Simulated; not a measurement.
# AlP: the cost of one run

Computed with an electronic-structure code (DFT PBE+D3(BJ), scalar-relativistic, plane waves, PAW, unless a step's input says otherwise).

2 further runs of the same task are left out: 2 set aside as unsound or not needed.

## (1) The starting structure

Symmetry: P3m1, No. 156, trigonal system. The conventional cell has a = 3.869 Å, b = 3.869 Å, c = 28.000 Å, α = 90.00°, β = 90.00°, γ = 120.00°. Al (site symmetry 3m) has 3 P at 2.28 Å as nearest neighbours. P (site symmetry 3m) has 3 Al at 2.28 Å as nearest neighbours.

As a file:

```cif
data_structure
_symmetry_space_group_name_H-M 'P3m1'
_symmetry_Int_Tables_number 156
_cell_length_a 3.8693
_cell_length_b 3.8693
_cell_length_c 28.0000
_cell_angle_alpha 90.000
_cell_angle_beta 90.000
_cell_angle_gamma 120.000
_cell_volume 363.04
loop_
_atom_site_label
_atom_site_type_symbol
_atom_site_symmetry_multiplicity
_atom_site_Wyckoff_symbol
_atom_site_fract_x
_atom_site_fract_y
_atom_site_fract_z
_atom_site_occupancy
Al1 Al 1 b 0.33333 0.66667 0.50814 1
P1 P 1 c 0.66667 0.33333 0.49186 1
```

## (5) Plan of the scan

Atoms count from 1 in the order of the input.

The upper layer of a bilayer is slid over the lower one; relaxed at each slide: the heights of all atoms; the origin of the map has Al3 above Al1.

- slide of the upper layer along the first cell vector, from Al3 above Al1: 6 values from 0.000 to 0.833, periodic
- slide of the upper layer along the second cell vector, from Al3 above Al1: 6 values from 0.000 to 0.833, periodic

Relaxed at each point: the heights of all atoms. Points are written as (first, second).

The two vectors of the plane (Å): (3.927, 0.000, 0.000); (-1.963, 3.401, 0.000).

(The set-up runs are not shown.)

## (6) The run at (0/6, 0/6) of the map's two axes

input.yaml reads:

```yaml
crystal:
  lattice:
    - [3.9268567194, 0.0, 0.0]
    - [-1.9634283597, 3.4007576761, 0.0]
    - [0.0, 0.0, 17.5035401917]
  atoms:
    - { symbol: Al, position: [0.3333333333, 0.6666666667, 0.2570908485] }
    - { symbol: P, position: [0.6666666667, 0.3333333333, 0.2571919764] }
    - { symbol: Al, position: [0.3333333333, 0.6666666667, 0.491430305] }
    - { symbol: P, position: [0.0, 1.0, 0.4915314329] }
basis:
  ecutwfc: 420
kpoints:
  mp_grid: { grid: [9, 9, 1] }
hamiltonian:
  xc: pbe
  dispersion: d3bj
scf:
  occupations: { method: gaussian, width: 0.05 }
output:
  forces: true
  eigenvalues: true
relax:
  adjacent_minimum: "off"
  f_tol: 0.003
  max_steps: 20
  constraints: [{ site: 0 }, { sites: [1, 2, 3], fix: xy }]
efield:
  axis: 3
  dipole_correction: true
  ramp_width: 0.04
```

Launch:

```
$ dft run input.yaml --threads 1 --pin off --max-ram 3072MiB --backend cpu --events-out ev --progress --plain --runs-dir out
```

**Question.** How long does this run take on 1 thread of Intel Xeon 6975P-C (Granite Rapids), shared host, and how much memory does it need?

About 18 s, with a peak of 0.44 GiB.
